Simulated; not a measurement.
# MgH2: a trial structure relaxed, part 2 of 3

Where does this trial cell of MgH2 go when cell and atoms are let free?

DFT PBE, scalar-relativistic, plane waves, PAW.

**4. Relaxation on the finer mesh**

The end of the coarse run is the new start.

Input file input.yaml:

```yaml
crystal:
  lattice:
    - [6.6049860741, -1.7317653059, 0.0]
    - [-3.0373442594, 6.1155042281, 0.0]
    - [0.0, 0.0, 23.8]
  atoms:
    - { symbol: Mg, position: [0.0, 0.0, 0.2941176471] }
    - { symbol: Mg, position: [0.5, 0.5, 0.2941176471] }
    - { symbol: H, position: [1.149073511, 0.3507701656, 0.2941176471] }
    - { symbol: H, position: [-0.149073511, 0.6492298344, 0.2941176471] }
    - { symbol: H, position: [0.6492298344, -0.149073511, 0.2941176471] }
    - { symbol: H, position: [0.3507701656, 1.149073511, 0.2941176471] }
  periodic: [true, true, false]
basis:
  ecutwfc: 420
kpoints:
  mp_grid: { grid: [6, 6, 1] }
hamiltonian:
  xc: pbe
scf:
  occupations: { method: gaussian, width: 0.02 }
output:
  forces: true
  stress: true
  eigenvalues: true
  write_density: true
  write_potential: true
  elf: true
  volumetric_format: npy
relax:
  adjacent_minimum: "off"
  f_tol: 0.01
  max_steps: 80
  cell: { stress_2d_tol: 0.02 }
```

Command:

```
$ dft run input.yaml --threads 1 --pin off --max-ram 2560MiB --backend cpu --events-out ev --progress --plain --runs-dir out
```

The log of the run:

```text
Warning: RAYON_NUM_THREADS=1 ignored (pool sized by the plan → 1); use --threads N
Engine: dft, aarch64-unknown-linux-gnu
Pseudopotentials: kind: paw
Pseudopotential: Mg, paw, valence charge 10, recommended cutoff 420 eV (normal), Mg.paw
Pseudopotential: H, paw, valence charge 1, recommended cutoff 420 eV (normal), H.paw
Functional definition: PBE
  parameter kappa = 0.804
  parameter beta = 0.06672455060314922
  exchange = pbe_x(kappa = kappa, mu = beta*pi^2/3)
  correlation = pbe_c(beta = beta)
Crystal: 6 atoms, lattice volume = 836.162 Å³
Basis set: ecut = 420 eV, 16407 PW (Γ), exchange–correlation on 96×96×320 points (8 copies of the dense FFT grid, shifted against one another)
Bands: 18, of which v1, the nominal top of the filled ones, is band 12 counted from 1 (11 counted from 0)
Symmetry: 8 space group operations
Space group: Cmmm (ITA 65), of the structure as read, at distance tolerance 9.4e-5 Å
k-points: 13 of 36
Non-local potential: Mg, projectors of the file, l = 0: 3, l = 1: 2, l = 2: 1
Non-local potential: H, projectors of the file, l = 0: 2, l = 1: 1
PAW form: soft (Blöchl's): semilocal exchange-correlation on the pseudo side does not see the compensation charge
PAW one-centre angular grid: Mg, 110 points (default); XC on 64 Gauss nodes
PAW one-centre angular grid: H, 110 points (default); XC on 64 Gauss nodes
Initial density: superposition of atomic densities (neutral atoms: chi_scale 0, normalization atom), corrected by the library's trained network
Initial wavefunctions: pseudopotential atomic-orbital guess
Functional: x = pbe(κ = 0.804, μ = 0.2195149727645171), c = pbe(β = 0.06672455060314922)
SCF iter   1: F=—  HF=-3909.758563 eV  |F-HF|=—  |Δ(HF+E_count)|=         —  Δρ=1.44e-3  dr2=3.42e-2  ethr=1.77e-3  ⟨swp⟩=7.5  Hψ=1466  notcnv=0
preconditioner: auto → Resta (q_TF=auto, 1.510 Å⁻¹)  ε∞=1.3  [insulator: Δε(μ)=2.237 eV  Ē_g=6.797 eV  σ=0.020 eV  W_gap=1.00  n_scr=56 (ndim 8)  ℏωp=3.6 eV  f_vac=0.826  D(μ)=0.00/eV (n_scr^D=0)  ε∞_Penn≈1.3  vacuum switching on, ρ_ref=3.4e-3 e/Å³]
SCF iter   2: F=—  HF=-3909.759841 eV  |F-HF|=—  |Δ(HF+E_count)|=   1.28e-3  Δρ=4.26e-4  dr2=5.23e-3  ethr=1.43e-4  ⟨swp⟩=2.4  Hψ=447  notcnv=0  defer=22
SCF iter   3: F=—  HF=-3909.764454 eV  |F-HF|=—  |Δ(HF+E_count)|=   4.61e-3  Δρ=1.16e-4  dr2=1.59e-4  ethr=2.18e-5  ⟨swp⟩=3.8  Hψ=366  notcnv=0  defer=22
SCF iter   4: F=—  HF=-3909.764796 eV  |F-HF|=—  |Δ(HF+E_count)|=   3.43e-4  Δρ=1.98e-5  dr2=4.50e-6  ethr=6.61e-7  ⟨swp⟩=3.2  Hψ=343  notcnv=0  defer=22
SCF iter   5: F=—  HF=-3909.764845 eV  |F-HF|=—  |Δ(HF+E_count)|=   4.85e-5  Δρ=3.12e-6  dr2=8.68e-8  ethr=1.87e-8  ⟨swp⟩=3.8  Hψ=454  notcnv=0  defer=22
iter 6 did not close the SCF: its close was put off until two iterations running show no level that it waits for move by more than its bar (scf_convergence_deferred on its scf_iter line)
SCF iter   6: F=-3909.764847 eV  HF=-3909.764847 eV  |F-HF|=1.90e-8  |Δ(HF+E_count)|=   1.68e-6  Δρ=8.07e-7  dr2=4.66e-9  ethr=3.62e-10  ⟨swp⟩=15.6  Hψ=1836  notcnv=0
iter 7 did not close the SCF: its close was put off until two iterations running show no level that it waits for move by more than its bar (scf_convergence_deferred on its scf_iter line)
SCF iter   7: F=-3909.764847 eV  HF=-3909.764847 eV  |F-HF|=8.68e-10  |Δ(HF+E_count)|=   1.97e-8  Δρ=1.57e-7  dr2=4.50e-10  ethr=1.94e-11  ⟨swp⟩=11.0  Hψ=1518  notcnv=0
SCF iter   8: F=-3909.764847 eV  HF=-3909.764847 eV  |F-HF|=6.32e-11  |Δ(HF+E_count)|=  8.92e-10  Δρ=1.30e-8  dr2=1.50e-12  ethr=1.88e-12  ⟨swp⟩=7.3  Hψ=1132  notcnv=0
SCF 1 converged in 8 iterations: F = -3909.764847 eV  dr2 = 1.50e-12
relax step   1: F+E_penalty+E_count = -3909.76484659 eV  Δ(F+E_penalty+E_count) = +0.000e0 eV  max|allowed force component| = 8.343e-3 eV/Å  Δτ_max = 0.0000 Å  P = +0.062 N/m  Ω = 836.162 Å³  fix = [c, alpha, beta]  reactions: c +0.000 N/m  (8 SCF iters, accepted)
[... from here on, the SCF cycles and remarks between the steps are left out ...]
relax step   2: F+E_penalty+E_count = -3909.76510361 eV  Δ(F+E_penalty+E_count) = -2.570e-4 eV  max|allowed force component| = 4.978e-3 eV/Å  Δτ_max = 0.0007 Å  P = +0.038 N/m  Ω = 837.894 Å³  energy of the carried Pulay correction = -9.061e-5 eV  fix = [c, alpha, beta]  reactions: c +0.000 N/m  (4 SCF iters, dr2 threshold 2.36e-8 eV, accepted)
relax step   3: F+E_penalty+E_count = -3909.76595789 eV  Δ(F+E_penalty+E_count) = -8.543e-4 eV  max|allowed force component| = 2.663e-2 eV/Å  Δτ_max = 0.0109 Å  P = -0.029 N/m  Ω = 848.466 Å³  energy of the carried Pulay correction = -6.402e-4 eV  fix = [c, alpha, beta]  reactions: c -0.000 N/m  (8 SCF iters, accepted)
relax step   4: F+E_penalty+E_count = -3909.76721752 eV  Δ(F+E_penalty+E_count) = -1.260e-3 eV  max|allowed force component| = 3.729e-2 eV/Å  Δτ_max = 0.0281 Å  P = -0.092 N/m  Ω = 870.769 Å³  energy of the carried Pulay correction = -1.776e-3 eV  fix = [c, alpha, beta]  reactions: c -0.000 N/m  (5 SCF iters, dr2 threshold 4.43e-8 eV, accepted)
relax step   5: F+E_penalty+E_count = -3909.76846213 eV  Δ(F+E_penalty+E_count) = -1.245e-3 eV  max|allowed force component| = 1.978e-2 eV/Å  Δτ_max = 0.0538 Å  P = -0.095 N/m  Ω = 909.594 Å³  energy of the carried Pulay correction = -3.681e-3 eV  fix = [c, alpha, beta]  reactions: c -0.000 N/m  (7 SCF iters, accepted)
relax step   6: F+E_penalty+E_count = -3909.76856264 eV  Δ(F+E_penalty+E_count) = -1.005e-4 eV  max|allowed force component| = 7.754e-4 eV/Å  Δτ_max = 0.0289 Å  P = -0.043 N/m  Ω = 929.522 Å³  energy of the carried Pulay correction = -4.623e-3 eV  fix = [c, alpha, beta]  reactions: c -0.000 N/m  (7 SCF iters, dr2 threshold 7.27e-8 eV, accepted)
relax step   7: F+E_penalty+E_count = -3909.76905119 eV  Δ(F+E_penalty+E_count) = -4.885e-4 eV  max|allowed force component| = 8.345e-3 eV/Å  Δτ_max = 0.0066 Å  P = -0.020 N/m  Ω = 923.905 Å³  energy of the carried Pulay correction = -4.358e-3 eV  fix = [c, alpha, beta]  reactions: c -0.000 N/m  (6 SCF iters, dr2 threshold 1.56e-8 eV, accepted)
relax step   8: F+E_penalty+E_count = -3909.76918980 eV  Δ(F+E_penalty+E_count) = -1.386e-4 eV  max|allowed force component| = 2.531e-3 eV/Å  Δτ_max = 0.0010 Å  P = +0.002 N/m  Ω = 921.772 Å³  energy of the carried Pulay correction = -4.257e-3 eV  fix = [c, alpha, beta]  reactions: c +0.000 N/m  (7 SCF iters, accepted)
relax step   9: F+E_penalty+E_count = -3909.77712777 eV  Δ(F+E_penalty+E_count) = -7.938e-3 eV  max|allowed force component| = 3.213e-3 eV/Å  Δτ_max = 0.0000 Å  P = +0.022 N/m  Ω = 921.772 Å³  fix = [c, alpha, beta]  reactions: c +0.000 N/m  stress off target by 3.57e-2 N/m on what of the cell is left free  SCF on the basis re-selected at this cell (its energy is not comparable with the rows above)  (6 SCF iters)
relax step  10: F+E_penalty+E_count = -3909.77845610 eV  Δ(F+E_penalty+E_count) = -1.328e-3 eV  max|allowed force component| = 1.115e-2 eV/Å  Δτ_max = 0.0493 Å  P = +0.035 N/m  Ω = 961.787 Å³  energy of the carried Pulay correction = -2.096e-3 eV  fix = [c, alpha, beta]  reactions: c +0.000 N/m  (8 SCF iters, accepted)
relax step  11: F+E_penalty+E_count = -3909.77760091 eV  Δ(F+E_penalty+E_count) = +8.552e-4 eV  max|allowed force component| = 2.263e-2 eV/Å  Δτ_max = 0.0464 Å  P = +0.039 N/m  Ω = 1002.964 Å³  energy of the carried Pulay correction = -4.636e-3 eV  fix = [c, alpha, beta]  reactions: c +0.000 N/m  (8 SCF iters, accepted)
relax step  12: F+E_penalty+E_count = -3909.77722346 eV  Δ(F+E_penalty+E_count) = +3.775e-4 eV  max|allowed force component| = 1.618e-3 eV/Å  Δτ_max = 0.0080 Å  P = +0.001 N/m  Ω = 1014.351 Å³  energy of the carried Pulay correction = -5.411e-3 eV  fix = [c, alpha, beta]  reactions: c -0.000 N/m  (6 SCF iters, dr2 threshold 3.20e-8 eV, accepted)
relax step  13: F+E_penalty+E_count = -3909.77701839 eV  Δ(F+E_penalty+E_count) = +2.051e-4 eV  max|allowed force component| = 8.189e-4 eV/Å  Δτ_max = 0.0031 Å  P = +0.001 N/m  Ω = 1017.369 Å³  energy of the carried Pulay correction = -5.622e-3 eV  fix = [c, alpha, beta]  reactions: c +0.000 N/m  (8 SCF iters, accepted)
relax step  14: F+E_penalty+E_count = -3909.78506078 eV  Δ(F+E_penalty+E_count) = -8.042e-3 eV  max|allowed force component| = 1.566e-3 eV/Å  Δτ_max = 0.0000 Å  P = +0.009 N/m  Ω = 1017.369 Å³  fix = [c, alpha, beta]  reactions: c -0.000 N/m  stress off target by 2.25e-2 N/m on what of the cell is left free  SCF on the basis re-selected at this cell (its energy is not comparable with the rows above)  (6 SCF iters)
relax step  15: F+E_penalty+E_count = -3909.78544638 eV  Δ(F+E_penalty+E_count) = -3.856e-4 eV  max|allowed force component| = 1.247e-2 eV/Å  Δτ_max = 0.0418 Å  P = +0.028 N/m  Ω = 1057.970 Å³  energy of the carried Pulay correction = -1.936e-3 eV  fix = [c, alpha, beta]  reactions: c +0.000 N/m  (8 SCF iters, accepted)
relax step  16: F+E_penalty+E_count = -3909.78442612 eV  Δ(F+E_penalty+E_count) = +1.020e-3 eV  max|allowed force component| = 1.629e-2 eV/Å  Δτ_max = 0.0369 Å  P = +0.030 N/m  Ω = 1098.382 Å³  energy of the carried Pulay correction = -4.249e-3 eV  fix = [c, alpha, beta]  reactions: c +0.000 N/m  (8 SCF iters, accepted)
relax step  17: F+E_penalty+E_count = -3909.78373195 eV  Δ(F+E_penalty+E_count) = +6.942e-4 eV  max|allowed force component| = 2.807e-3 eV/Å  Δτ_max = 0.0097 Å  P = +0.002 N/m  Ω = 1112.938 Å³  energy of the carried Pulay correction = -5.184e-3 eV  fix = [c, alpha, beta]  reactions: c -0.000 N/m  (8 SCF iters, accepted)
relax step  18: F+E_penalty+E_count = -3909.78356428 eV  Δ(F+E_penalty+E_count) = +1.677e-4 eV  max|allowed force component| = 1.268e-3 eV/Å  Δτ_max = 0.0026 Å  P = +0.002 N/m  Ω = 1115.566 Å³  energy of the carried Pulay correction = -5.359e-3 eV  fix = [c, alpha, beta]  reactions: c +0.000 N/m  (8 SCF iters, accepted)
relax step  19: F+E_penalty+E_count = -3909.79080274 eV  Δ(F+E_penalty+E_count) = -7.238e-3 eV  max|allowed force component| = 7.417e-4 eV/Å  Δτ_max = 0.0000 Å  P = +0.007 N/m  Ω = 1115.566 Å³  fix = [c, alpha, beta]  reactions: c -0.000 N/m  stress off target by 1.73e-2 N/m on what of the cell is left free  SCF on the basis re-selected at this cell (its energy is not comparable with the rows above)  (7 SCF iters)
basis re-selected at this cell: Δ(F+E_penalty+E_count) = -7.238e-3 eV, ΔP = +0.004 N/m vs the last step (what re-selecting the basis moved, of the pressure what is left beyond the Pulay correction that the steps carried, after the strain that the cell walked since its last selection, with what the two solves' SCF thresholds leave and, on support functions, any second-order correction that the steps lacked; it is no measure of the basis error at this ecutwfc). The dense FFT grid was sized anew with the basis: this SCF ran on 60×60×160 points, the steps before it on 54×54×160, so part of this shift can come from that change (see relax.cell in the input reference). This SCF's stress stands 1.73e-2 N/m from its target on what of the cell is left free (relax.cell.stress_2d_tol is 2.00e-2 N/m) and its largest allowed force component is 7.42e-4 eV/Å (relax.f_tol is 1.00e-2 eV/Å): within both
WARN: The output density's exchange-correlation potential varies sharply where the density is thin. Do not read a vacuum level from v_tot or v_xc, or from such a field of the output density. On a cell that repeats whose density bears no net charge and no dipole along the vacuum's axis use v_es (v_loc + v_h of the components); under efield.dipole_correction with no amplitude use v_es + v_field, which holds any external_charges[].barrier, or the levels of the report's work_function block, which leave it out; under a non-zero efield.amplitude the vacuum is tilted and has no level; on a cell that repeats and bears such a dipole with no correction it is tilted too, and efield.dipole_correction with no amplitude gives each side of its ramp a level where efield: is served; in a cell that repeats whose density bears a net charge (total_charge, or a fill off its count) it is curved and has none; of a slab under crystal.periodic whose density bears no net charge use v_es, which has a level on each side, short of where the two are joined; of another it falls or rises all the way out and has none; of a slab beside external_charges read slab_vacuum_level instead, which it has where they leave it neutral. The grid or the basis barely resolves most such structure, and the values can differ between equally converged runs; as a rule a tighter scf.convergence.dr2_threshold does not remove it. Where the density itself ripples (under the LDA too) a higher basis.ecutwfc lessens it. The files hold the spikes' plane waves up to the density's cutoff. Files: v_tot_of_output_density and the like, and their columns of v_z.tsv (output.write_potential); v_xc_of_output_density and the like, and their columns of v_comp_z.tsv (output.write_potential_components). Measured: with its Gaussian average of σ = 0.25 Å subtracted twice, the exchange-correlation potential is over 0.1 eV at 8176 of the grid points where the equally averaged density (valence and model cores) is under 1e-3 e/Å³, and 1.57 eV at the most among them, at an averaged density of 2.8e-4 e/Å³. The input density's (outcome.potential() and, of a run that writes arrays, v_tot and v_xc) is over 0.1 eV, so measured, at 8172 points of its own thin density, 1.57 eV at the most. See output.write_potential in the manual, Limitations
SCF converged after 7 iterations
an eigenvalue changed by more than its tolerance at an iteration that met the thresholds in force, so the SCF went on 1 time: the last check found none over its tolerance
Free energy (F): -3909.790803 eV
Harris-Foulkes:  -3909.790803 eV  (|F-HF|=3.39e-10)
Internal energy: -3909.790803 eV  (E = F + TS)
E sigma→0 (E₀):  -3909.790803 eV
Fermi energy:    -3.440956 eV
--- Per-component energies (eV) ---
  E_band       = -927.451131
  E_kinetic    = 205.099365
  E_local      = -10884.179262  (includes V_loc(G=0)·N_el)
  E_nonlocal   = 196.229768
  E_hartree    = 4866.692688
  E_xc         = -93.038367
  E_vxc        = -119.795355  (∫ρ·V_xc dr)
  E_paw        = -586.604113  (= ΣΔE_a)
  E_vpaw       = -58.186240  (= ΣTr[D̂ρ^β])
  E_aug_tail   = -0.004791  (compensation charges beyond the density's cutoff)
  E_ewald      = 2386.013909
  E_smearing   = -0.000000  (= −TS)
  E_closure    = 0.000000  (closes the sum)
  Σ components = -3909.790803   (vs F -3909.790803, Δ=0.00e0)
--- Forces (eV/Å), atoms counted from 1 ---
  atom   1  Mg     0.00000000    -0.00000000     0.00000000
  atom   2  Mg     0.00000000    -0.00000000     0.00000000
  atom   3  H      0.00064041    -0.00062462     0.00000000
  atom   4  H     -0.00064041     0.00062462     0.00000000
  atom   5  H      0.00074168    -0.00050018     0.00000000
  atom   6  H     -0.00074168     0.00050018     0.00000000
  max |Σ_I F_I| component: 1.08e-19 eV/Å
--- 2D stress c σ (N/m, compression-positive) ---
        0.008864      -0.010370      -0.000000
       -0.010370       0.004562       0.000000
       -0.000000       0.000000      -0.000000
  P = ½ c Tr σ = 0.0067 N/m
--- Band table (eV; the first three rows and the last of 13) ---
  k-point 0: bands = ["-79.4682", "-79.4628", "-46.3692", "-46.3633", "-46.1760", "-46.1554", "-46.1476", "-46.1116", "-9.1691", "-6.7684", "-6.4542", "-4.6188", "-2.2687", "-1.1954 (-1.1954°)", "-0.3636 (-0.3659°)", "0.0552", "0.2619", "0.4874"]
  k-point 1: bands = ["-79.4679", "-79.4632", "-46.3688", "-46.3637", "-46.1717", "-46.1549", "-46.1481", "-46.1159", "-9.0591", "-7.0295", "-6.3667", "-4.8033", "-2.1420", "-0.7736 (-0.7735°)", "-0.2305 (-0.2325°)", "0.1981", "0.4008", "0.6250"]
  k-point 2: bands = ["-79.4669", "-79.4642", "-46.3677", "-46.3647", "-46.1599", "-46.1534", "-46.1495", "-46.1278", "-8.7375", "-7.6127", "-6.1113", "-5.2351", "-1.7627", "-0.2537 (-0.2536°)", "0.1445 (0.1432°)", "0.1672 (0.1673°)", "0.6186", "0.8144"]
  k-point 12: bands = ["-79.4682", "-79.4628", "-46.3692", "-46.3633", "-46.1760", "-46.1554", "-46.1476", "-46.1116", "-9.1659", "-6.7699", "-6.4716", "-4.6132", "-2.2369", "-1.2074 (-1.2073°)", "-0.1152 (-0.1156°)", "0.3219 (0.3148°)", "0.3763", "0.7860"]
  ° read free of the cell's end (the report's vacuum.weakly_bound_levels)
--- Relaxed structure (16 steps of the walk, 16 accepted, 3 SCFs on fresh bases) ---
  F+E_penalty+E_count = -3909.79080274 eV   max|allowed force component| = 7.417e-4 eV/Å   (the final SCF, on the basis selected at the relaxed cell)
  cell:  # Å, volume = 1115.5664 Å³
    - [8.21250152176895, -3.037285368821473, 9.847269388969223e-130]
    - [-4.642183807699875, 7.42431230163733, 9.21419664329183e-131]
    - [4.1876401860012634e-129, 2.4384389453951768e-129, 23.8]
  atoms:
    - { symbol: Mg, position: [-8.079708844694594e-19, -7.842988205271377e-19, 0.29411764710000005] }
    - { symbol: Mg, position: [0.5, 0.5000000000000001, 0.29411764710000005] }
    - { symbol: H, position: [1.1742510946944213, 0.3257532674649566, 0.29411764710000005] }
    - { symbol: H, position: [-0.17425109469442146, 0.6742467325350436, 0.29411764710000005] }
    - { symbol: H, position: [0.6742467325350439, -0.17425109469442118, 0.29411764710000005] }
    - { symbol: H, position: [0.3257532674649567, 1.1742510946944218, 0.29411764710000005] }
```

Run time: 4.2 min. Hardware: 1 thread of Arm Neoverse V2, shared host; peak memory 1 GiB.

The steps of the relaxation:

| step | energy from step 1 (eV/cell) | largest force component (eV/Å) | area (Å²) |
| --- | --- | --- | --- |
| 1 | 0.0000 | 0.0083 | 35.133 |
| 2 | -0.0003 | 0.0050 | 35.206 |
| 3 | -0.0011 | 0.0266 | 35.650 |
| 4 | -0.0024 | 0.0373 | 36.587 |
| 5 | -0.0036 | 0.0198 | 38.218 |
| 6 | -0.0037 | 0.0008 | 39.056 |
| 7 | -0.0042 | 0.0083 | 38.820 |
| 8 | -0.0043 | 0.0025 | 38.730 |
| 9 | -0.0123 | 0.0032 | 38.730 |
| 10 | -0.0136 | 0.0112 | 40.411 |
| 11 | -0.0128 | 0.0226 | 42.141 |
| 12 | -0.0124 | 0.0016 | 42.620 |
| 13 | -0.0122 | 0.0008 | 42.747 |
| 14 | -0.0202 | 0.0016 | 42.747 |
| 15 | -0.0206 | 0.0125 | 44.453 |
| 16 | -0.0196 | 0.0163 | 46.151 |
| 17 | -0.0189 | 0.0028 | 46.762 |
| 18 | -0.0187 | 0.0013 | 46.873 |
| 19 | -0.0260 | 0.0007 | 46.873 |

Step 1 is the start. The plane-wave basis is chosen anew at steps 9, 14, 19, where the geometry repeats and the energy can jump.

|  | before | after |
| --- | --- | --- |
| a (Å) | 6.828 | 8.756 |
| b (Å) | 6.828 | 8.756 |
| γ (°) | 131.1 | 142.3 |
| area (Å²/atom) | 5.86 | 7.81 |
| thickness between outermost nuclei (Å) | 0.00 | 0.00 |
| shortest distance (Å) | 1.889 | 1.891 |
| layer group | pmmm (No. 37) | pmmm (No. 37) |

Density in a lattice plane of the grid's cell (edges 8.76 and 8.76 Å, at 0.294 of the third edge), which holds Mg and H.

Ten even steps from '0' (0.00 e/Å³) to '9' (31.31 e/Å³):
```
200000000000000000000015
000000000000000000000000
000000000000000000000000
000000000000000000000000
000000000000000000000000
000000000000000000000000
000000000000000000000000
000000000000000000000000
000000000000251000000000
000000000003930000000000
000000000015200000000000
000000000000000000000000
000000000000000000000000
000000000000000000000000
000000000000000000000000
000000000000000000000000
000000000000000000000000
000000000000000000000000
251000000000000000000000
930000000000000000000003
```
Columns run along the first of these edges and rows up along the second, over one cell in 24 and 20 even steps from the bottom left corner. Atoms in the plane (fractional): Mg at (1.00, 1.00), Mg at (0.50, 0.50), H at (0.17, 0.33), H at (0.83, 0.67), H at (0.67, 0.83), H at (0.33, 0.17).

ELF in the same plane.

Ten even steps from ' ' (0.00) to '@' (1.00):
```
--..  ::--==--::..        ..##@@@@@@@@@@**..----
  ....                  ::##@@@@@@@@@@@@::::--::
**--..                ..**@@@@@@@@@@@@++    ..--
@@++..                --%%@@@@@@@@@@%%::::**@@@@
@@==                  ==@@@@@@@@@@##--##@@@@@@@@
%%--                ..++@@@@@@**::::%%@@@@@@@@@@
**..                ..--**--..    ++@@@@@@@@@@@@
::                  ....  ::--::::@@@@@@@@@@@@##
        ..::--==--::  ..------..**@@@@@@@@@@##..
      ==##%%@@@@%%::..--..--..::%%@@@@%%##==    
  ..##@@@@@@@@@@**..------..  ::--==--::..      
::##@@@@@@@@@@@@::::--::  ....                  
**@@@@@@@@@@@@++    ..--**--..                ..
%%@@@@@@@@@@%%::::**@@@@@@++..                --
@@@@@@@@@@##--##@@@@@@@@@@==                  ==
@@@@@@**::::%%@@@@@@@@@@%%--                ..++
**--..    ++@@@@@@@@@@@@**..                ..--
  ::--::::@@@@@@@@@@@@##::                  ....
------..**@@@@@@@@@@##..        ..::--==--::  ..
..--..::%%@@@@%%##==          ==##%%@@@@%%::..--
```
Columns run along the first of these edges and rows up along the second, over one cell in 24 and 20 even steps from the bottom left corner. Atoms in the plane (fractional): Mg at (1.00, 1.00), Mg at (0.50, 0.50), H at (0.17, 0.33), H at (0.83, 0.67), H at (0.67, 0.83), H at (0.33, 0.17).

Both are smooth fields of the valence electrons: close to the nuclei they are not physical.

Outside the cores ELF peaks at 1.00 beside H, off the lines to its neighbours, 1.1 Å from H; 1.00 at H.

(Continued in part 3 of 3.)
